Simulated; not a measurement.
# Be: further runs on a relaxed guess, part 2 of 3

Aim: for this structure of Be, see whether it has a gap, which orbitals make up the states near it and how charge is shared, tighten the relaxation, test it by its phonons and see how the gap depends on the functional.

DFT PBE, scalar-relativistic, plane waves, PAW. Earlier steps stand in the parts before.

## (4) A stricter relaxation, on the response runs' mesh and smearing

Contents of input.yaml:

```yaml
crystal:
  lattice:
    - [0.0, 1.5784154659, 1.5784154659]
    - [1.5784154659, 0.0, 1.5784154659]
    - [1.5784154659, 1.5784154659, 0.0]
  atoms:
    - { symbol: Be, position: [0.5, 0.5, 0.5] }
basis:
  ecutwfc: 420
kpoints:
  mp_grid: { grid: [32, 32, 32] }
hamiltonian:
  xc: pbe
scf:
  occupations: { method: fermi_dirac, width: 0.15 }
output:
  forces: true
  stress: true
  eigenvalues: true
  write_density: true
  write_potential: true
  elf: true
  volumetric_format: npy
relax:
  adjacent_minimum: "off"
  f_tol: 0.001
  max_steps: 60
  cell: { stress_tol: 0.01 }
```

On the command line:

```console
dft run input.yaml --threads 1 --pin off --max-ram 2560MiB --backend cpu --events-out ev --progress --plain --runs-dir out
```

The program printed:

```text
Warning: RAYON_NUM_THREADS=1 ignored (pool sized by the plan → 1); use --threads N
Engine: dft, aarch64-unknown-linux-gnu
Pseudopotentials: kind: paw
Pseudopotential: Be, paw, valence charge 2, recommended cutoff 420 eV (normal), Be.paw
Functional definition: PBE
  parameter kappa = 0.804
  parameter beta = 0.06672455060314922
  exchange = pbe_x(kappa = kappa, mu = beta*pi^2/3)
  correlation = pbe_c(beta = beta)
Crystal: 1 atoms, lattice volume = 7.865 Å³
Basis set: ecut = 420 eV, 169 PW (Γ), exchange–correlation on 30×30×30 points (8 copies of the dense FFT grid, shifted against one another)
Bands: 5, of which v1, the nominal top of the filled ones, is band 1 counted from 1 (0 counted from 0)
Symmetry: 48 space group operations
Space group: Fm-3m (ITA 225), of the structure as read, at distance tolerance 2.0e-5 Å
k-points: 897 of 32768
Non-local potential: Be, projectors of the file, l = 0: 2, l = 1: 2, l = 2: 1
PAW form: soft (Blöchl's): semilocal exchange-correlation on the pseudo side does not see the compensation charge
PAW one-centre angular grid: Be, 110 points (default); XC on 64 Gauss nodes
Initial density: superposition of atomic densities (neutral atoms: chi_scale 0, normalization atom), corrected by the library's trained network
Initial wavefunctions: pseudopotential atomic-orbital guess
Functional: x = pbe(κ = 0.804, μ = 0.2195149727645171), c = pbe(β = 0.06672455060314922)
SCF iter   1: F=—  HF=-92.686977 eV  |F-HF|=—  |Δ(HF+E_count)|=         —  Δρ=1.17e-3  dr2=4.37e-5  ethr=1.77e-3  ⟨swp⟩=4.8  Hψ=41480  notcnv=0
preconditioner: auto → none  [metal: Δε(μ)=0.042 eV  Ē_g=18.634 eV  σ=0.150 eV  W_gap=0.07  n_scr=0 (ndim 8)  ℏωp=18.7 eV  f_vac=0.000  D(μ)=0.10/eV (n_scr^D=0)]
SCF iter   2: F=—  HF=-92.686952 eV  |F-HF|=—  |Δ(HF+E_count)|=   2.57e-5  Δρ=6.05e-4  dr2=1.17e-5  ethr=2.18e-6  ⟨swp⟩=1.5  Hψ=12137  notcnv=0
iter 3 did not close the SCF: its close was put off for the readings that it lacked (scf_convergence_deferred on its scf_iter line)
SCF iter   3: F=-92.686938 eV  HF=-92.686938 eV  |F-HF|=3.01e-9  |Δ(HF+E_count)|=   1.39e-5  Δρ=6.51e-6  dr2=1.95e-9  ethr=5.85e-7  ⟨swp⟩=1.0  Hψ=4549  notcnv=0
iter 4 did not close the SCF: its close was put off for the readings that it lacked (scf_convergence_deferred on its scf_iter line)
SCF iter   4: F=-92.686938 eV  HF=-92.686938 eV  |F-HF|=1.99e-11  |Δ(HF+E_count)|=   1.71e-8  Δρ=1.04e-6  dr2=2.74e-11  ethr=9.76e-11  ⟨swp⟩=2.0  Hψ=5587  notcnv=0
iter 5 did not close the SCF: its close was put off for the readings that it lacked (scf_convergence_deferred on its scf_iter line)
SCF iter   5: F=-92.686938 eV  HF=-92.686938 eV  |F-HF|=3.69e-13  |Δ(HF+E_count)|=  2.14e-11  Δρ=1.15e-7  dr2=1.84e-13  ethr=1.37e-12  ⟨swp⟩=2.0  Hψ=5449  notcnv=0
SCF iter   6: F=-92.686938 eV  HF=-92.686938 eV  |F-HF|=2.84e-14  |Δ(HF+E_count)|=  3.55e-13  Δρ=1.75e-8  dr2=6.57e-15  ethr=1.00e-12  ⟨swp⟩=2.2  Hψ=11916  notcnv=0
SCF 1 converged in 6 iterations: F = -92.686938 eV  dr2 = 6.57e-15
relax step   1: F+E_penalty+E_count = -92.68693769 eV  Δ(F+E_penalty+E_count) = +0.000e0 eV  max|allowed force component| = 0.000e0 eV/Å  Δτ_max = 0.0000 Å  P = +0.371 GPa  Ω = 7.865 Å³  (6 SCF iters, accepted)
Crystal: 1 atoms, lattice volume = 7.878 Å³
Initial density: handed on by an earlier stage of this run
Initial wavefunctions: those handed on with the density
iter 1 solved again at ethr=1.22e-9 eV; its pass at ethr=3.10e-3 eV (dr2=2.43e-8 eV) is discarded
SCF iter   1: F=—  HF=-92.686987 eV  |F-HF|=—  |Δ(HF+E_count)|=         —  Δρ=3.29e-5  dr2=2.44e-8  ethr=1.22e-9  ⟨swp⟩=2.5  Hψ=44787  notcnv=0
preconditioner: auto → none  [metal: Δε(μ)=0.042 eV  Ē_g=18.613 eV  σ=0.150 eV  W_gap=0.07  n_scr=0 (ndim 8)  ℏωp=18.7 eV  f_vac=0.000  D(μ)=0.10/eV (n_scr^D=0)]
SCF iter   2: F=-92.686955 eV  HF=-92.686955 eV  |F-HF|=2.83e-8  |Δ(HF+E_count)|=   3.14e-5  Δρ=1.67e-5  dr2=5.94e-9  ethr=1.22e-9  ⟨swp⟩=6.3  Hψ=23817  notcnv=0
SCF 2 converged in 2 iterations: F = -92.686955 eV  dr2 = 5.94e-9
relax step   2: F+E_penalty+E_count = -92.68695526 eV  Δ(F+E_penalty+E_count) = -1.756e-5 eV  max|allowed force component| = 0.000e0 eV/Å  Δτ_max = 0.0000 Å  P = +0.179 GPa  Ω = 7.878 Å³  energy of the carried Pulay correction = -4.029e-6 eV  (2 SCF iters, dr2 threshold 1.00e-7 eV, accepted)
Crystal: 1 atoms, lattice volume = 7.889 Å³
iter 1 solved again at ethr=2.48e-9 eV; its pass at ethr=3.10e-3 eV (dr2=4.96e-8 eV) is discarded
SCF iter   1: F=—  HF=-92.686989 eV  |F-HF|=—  |Δ(HF+E_count)|=         —  Δρ=4.73e-5  dr2=4.97e-8  ethr=2.48e-9  ⟨swp⟩=2.1  Hψ=44382  notcnv=0
preconditioner: auto → none  [metal: Δε(μ)=0.042 eV  Ē_g=18.593 eV  σ=0.150 eV  W_gap=0.07  n_scr=0 (ndim 8)  ℏωp=18.7 eV  f_vac=0.000  D(μ)=0.10/eV (n_scr^D=0)]
SCF iter   2: F=-92.686958 eV  HF=-92.686958 eV  |F-HF|=5.71e-8  |Δ(HF+E_count)|=   3.13e-5  Δρ=2.39e-5  dr2=1.22e-8  ethr=2.48e-9  ⟨swp⟩=3.9  Hψ=14620  notcnv=0
SCF 3 converged in 2 iterations: F = -92.686958 eV  dr2 = 1.22e-8
relax step   3: F+E_penalty+E_count = -92.68695795 eV  Δ(F+E_penalty+E_count) = -2.691e-6 eV  max|allowed force component| = 0.000e0 eV/Å  Δτ_max = 0.0000 Å  P = -0.000 GPa  Ω = 7.889 Å³  energy of the carried Pulay correction = -7.788e-6 eV  (2 SCF iters, dr2 threshold 7.99e-8 eV, accepted)
Initial wavefunctions: pseudopotential atomic-orbital guess (no wavefunctions were taken with the density)
iter 1 solved again at ethr=3.56e-10 eV; its pass at ethr=3.10e-3 eV (dr2=7.12e-9 eV) is discarded
SCF iter   1: F=—  HF=-92.686997 eV  |F-HF|=—  |Δ(HF+E_count)|=         —  Δρ=2.48e-5  dr2=1.26e-8  ethr=3.56e-10  ⟨swp⟩=3.1  Hψ=56425  notcnv=0
SCF iter   2: F=—  HF=-92.686966 eV  |F-HF|=—  |Δ(HF+E_count)|=   3.12e-5  Δρ=1.27e-5  dr2=3.24e-9  ethr=3.56e-10  ⟨swp⟩=2.0  Hψ=5409  notcnv=0
SCF iter   3: F=—  HF=-92.686966 eV  |F-HF|=—  |Δ(HF+E_count)|=   1.19e-8  Δρ=2.00e-7  dr2=6.65e-13  ethr=1.62e-10  ⟨swp⟩=2.0  Hψ=5398  notcnv=0
SCF iter   4: F=-92.686966 eV  HF=-92.686966 eV  |F-HF|=1.42e-14  |Δ(HF+E_count)|=  8.53e-14  Δρ=3.40e-8  dr2=2.38e-14  ethr=1.00e-12  ⟨swp⟩=4.0  Hψ=9217  notcnv=0
SCF 4 converged in 4 iterations: F = -92.686966 eV  dr2 = 2.38e-14
relax step   4: F+E_penalty+E_count = -92.68696605 eV  Δ(F+E_penalty+E_count) = -8.100e-6 eV  max|allowed force component| = 0.000e0 eV/Å  Δτ_max = 0.0000 Å  P = -0.001 GPa  Ω = 7.889 Å³  stress off target by 7.77e-4 GPa  SCF on the basis re-selected at this cell (its energy is not comparable with the rows above)  (4 SCF iters)
basis re-selected at this cell: Δ(F+E_penalty+E_count) = -8.100e-6 eV, ΔP = -0.001 GPa vs the last step (what re-selecting the basis moved, of the pressure what is left beyond the Pulay correction that the steps carried, after the strain that the cell walked since its last selection, with what the two solves' SCF thresholds leave and, on support functions, any second-order correction that the steps lacked; it is no measure of the basis error at this ecutwfc). This SCF's stress stands 7.77e-4 GPa from its target on what of the cell is left free (relax.cell.stress_tol is 1.00e-2 GPa) and its largest allowed force component is 0.00e0 eV/Å (relax.f_tol is 1.00e-3 eV/Å): within both
SCF converged after 4 iterations
Free energy (F): -92.686966 eV
Harris-Foulkes:  -92.686966 eV  (|F-HF|=1.42e-14)
Internal energy: -92.678542 eV  (E = F + TS)
E sigma→0 (E₀):  -92.682754 eV
Entropy (-TS):   -0.008424 eV (-8.424 meV/atom)
Fermi energy:    8.548399 eV
--- Per-component energies (eV) ---
  E_band       = 6.247475
  E_kinetic    = 21.211809
  E_local      = 2.884003  (includes V_loc(G=0)·N_el)
  E_nonlocal   = 4.346113
  E_hartree    = 0.022320
  E_xc         = -19.798183
  E_vxc        = -20.825990  (∫ρ·V_xc dr)
  E_paw        = -59.560844  (= ΣΔE_a)
  E_vpaw       = -1.413099  (= ΣTr[D̂ρ^β])
  E_aug_tail   = -0.000001  (compensation charges beyond the density's cutoff)
  E_ewald      = -41.783759
  E_smearing   = -0.008424  (= −TS)
  E_closure    = 0.000000  (closes the sum)
  Σ components = -92.686966   (vs F -92.686966, Δ=0.00e0)
--- Forces (eV/Å), atoms counted from 1 ---
  atom   1  Be     0.00000000     0.00000000    -0.00000000
  max |Σ_I F_I| component: 5.26e-31 eV/Å
--- Stress (GPa, compression-positive) ---
       -0.000777       0.000000       0.000000
        0.000000      -0.000777       0.000000
        0.000000       0.000000      -0.000777
  P = ⅓ Tr σ = -0.0008 GPa (-0.008 kbar)
--- Band table (eV; the first three rows and the last of 897) ---
  k-point 0: bands = ["-3.2179", "28.0501", "28.0501", "28.0501", "37.6919"]
  k-point 1: bands = ["-3.1856", "27.7850", "27.9929", "27.9929", "37.1254"]
  k-point 2: bands = ["-3.0886", "27.0182", "27.8310", "27.8310", "36.3996"]
  k-point 896: bands = ["9.6019", "9.6019", "11.7732", "18.8368", "34.0577"]
--- Relaxed structure (3 steps of the walk, 3 accepted, 1 SCFs on fresh bases) ---
  F+E_penalty+E_count = -92.68696605 eV   max|allowed force component| = 0.000e0 eV/Å   (the final SCF, on the basis selected at the relaxed cell)
  cell:  # Å, volume = 7.8894 Å³
    - [-1.7196880611022608e-34, 1.580049049003245, 1.580049049003245]
    - [1.580049049003245, 2.101840963569431e-33, 1.580049049003245]
    - [1.580049049003245, 1.580049049003245, -1.9680874477059215e-33]
  atoms:
    - { symbol: Be, position: [0.5, 0.5, 0.5] }
```

Run time: 28 s. Hardware: 1 thread of Arm Neoverse N1, shared host; peak memory 0.35 GiB.

The steps of the relaxation:

| step | E - E(step 1) (eV/cell) | largest force component (eV/Å) | pressure (GPa) | volume (Å³) |
| --- | --- | --- | --- | --- |
| 1 | 0.0000 | 0.0000 | 0.37 | 7.86 |
| 2 | 0.0000 | 0.0000 | 0.18 | 7.88 |
| 3 | 0.0000 | 0.0000 | 0.00 | 7.89 |
| 4 | 0.0000 | 0.0000 | 0.00 | 7.89 |

Step 1 is the start. Step 4 repeats the geometry before it on a plane-wave basis chosen anew for that cell, so its energy need not be comparable with the rows above.

Lengths and angles in the start's conventional setting:

|  | before | after | change |
| --- | --- | --- | --- |
| a (Å) | 3.157 | 3.160 | +0.1 % |
| b (Å) | 3.157 | 3.160 | +0.1 % |
| c (Å) | 3.157 | 3.160 | +0.1 % |
| volume (Å³/atom) | 7.86 | 7.89 | +0.3 % |
| shortest distance (Å) | 2.232 | 2.235 | +0.1 % |
| space group (0.01 Å) | Fm-3m | Fm-3m | same |

The run keeps the 48 symmetry operations of the start, so it could not have lowered the symmetry.

The maps below are laid out on this run's own conventional cell (a, b, c = 3.160, 3.160, 3.160 Å).

Density in a lattice plane of the grid's cell (edges 3.16 and 3.16 Å, at 0.000 of the third edge), which holds Be.

Ten even steps from ' ' (0.05 e/Å³) to '@' (0.27 e/Å³):
```
####%%%%%%@@@@@@%%##==::..::==##%%@@@@@@%%%%%%##
%%%%%%%%%%@@@@@@@@%%**++==++**%%@@@@@@@@%%%%%%%%
%%%%%%%%@@@@@@@@@@@@%%######%%@@@@@@@@@@@@%%%%%%
@@@@@@@@@@@@@@@@@@@@@@@@@@@@@@@@@@@@@@@@@@@@@@@@
@@@@@@@@@@@@@@@@@@@@@@@@@@@@@@@@@@@@@@@@@@@@@@@@
@@@@@@@@@@@@@@@@@@@@@@@@@@@@@@@@@@@@@@@@@@@@@@@@
####%%@@@@@@@@@@@@%%%%%%%%%%%%%%@@@@@@@@@@@@%%##
==++**%%@@@@@@@@%%%%%%%%%%%%%%%%%%@@@@@@@@%%**++
..::==##%%@@@@@@%%%%%%######%%%%%%@@@@@@%%##==::
  ..--**%%@@@@@@%%%%##########%%%%@@@@@@%%**--..
..::==##%%@@@@@@%%%%%%######%%%%%%@@@@@@%%##==::
==++**%%@@@@@@@@%%%%%%%%%%%%%%%%%%@@@@@@@@%%**++
####%%@@@@@@@@@@@@%%%%%%%%%%%%%%@@@@@@@@@@@@%%##
@@@@@@@@@@@@@@@@@@@@@@@@@@@@@@@@@@@@@@@@@@@@@@@@
@@@@@@@@@@@@@@@@@@@@@@@@@@@@@@@@@@@@@@@@@@@@@@@@
@@@@@@@@@@@@@@@@@@@@@@@@@@@@@@@@@@@@@@@@@@@@@@@@
%%%%%%%%@@@@@@@@@@@@%%######%%@@@@@@@@@@@@%%%%%%
%%%%%%%%%%@@@@@@@@%%**++==++**%%@@@@@@@@%%%%%%%%
####%%%%%%@@@@@@%%##==::..::==##%%@@@@@@%%%%%%##
######%%%%@@@@@@%%**--..  ..--**%%@@@@@@%%%%####
```
Columns run along the first of these edges and rows up along the second, over one cell in 24 and 20 even steps from the bottom left corner. Atoms in the plane (fractional): Be at (0.00, 0.50), Be at (0.50, 0.00).

ELF in the same plane.

Ten even steps from ' ' (0.00) to '@' (0.62):
```
%%%%%%%%%%%%##==::              ::==##%%%%%%%%%%
%%%%%%%%%%%%%%**==..          ..==**%%%%%%%%%%%%
%%%%%%@@@@@@%%##**==::......::==**##%%@@@@@@%%%%
##%%%%@@@@@@@@@@##**++==--==++**##%%@@@@@@@@%%%%
**####%%@@@@@@@@@@%%####**####%%@@@@@@@@@@%%####
--==++**##@@@@@@@@@@%%%%##%%%%@@@@@@@@%%##**++==
....::==**##%%@@@@@@%%%%%%%%%%@@@@@@%%##**==::..
      ..==**%%%%%%%%%%%%%%%%%%%%%%%%%%**==..    
        ::==##%%%%%%%%%%%%%%%%%%%%%%##==::      
        ::==**##%%%%%%%%%%%%%%%%%%##**==::      
        ::==##%%%%%%%%%%%%%%%%%%%%%%##==::      
      ..==**%%%%%%%%%%%%%%%%%%%%%%%%%%**==..    
....::==**##%%@@@@@@%%%%%%%%%%@@@@@@%%##**==::..
--==++**##%%@@@@@@@@%%%%##%%%%@@@@@@@@@@##**++==
**####%%@@@@@@@@@@%%####**####%%@@@@@@@@@@%%####
##%%%%@@@@@@@@%%##**++==--==++**##@@@@@@@@@@%%%%
%%%%%%@@@@@@%%##**==::......::==**##%%@@@@@@%%%%
%%%%%%%%%%%%%%**==..          ..==**%%%%%%%%%%%%
%%%%%%%%%%%%##==::              ::==##%%%%%%%%%%
%%%%%%%%%%##**==::              ::==**##%%%%%%%%
```
Columns run along the first of these edges and rows up along the second, over one cell in 24 and 20 even steps from the bottom left corner. Atoms in the plane (fractional): Be at (0.00, 0.50), Be at (0.50, 0.00).

Both are smooth fields of the valence electrons: close to the nuclei they are not physical.

Outside the cores ELF peaks at 0.69 between the atoms, 1.4 Å from Be.

[end of part 2 of 3]
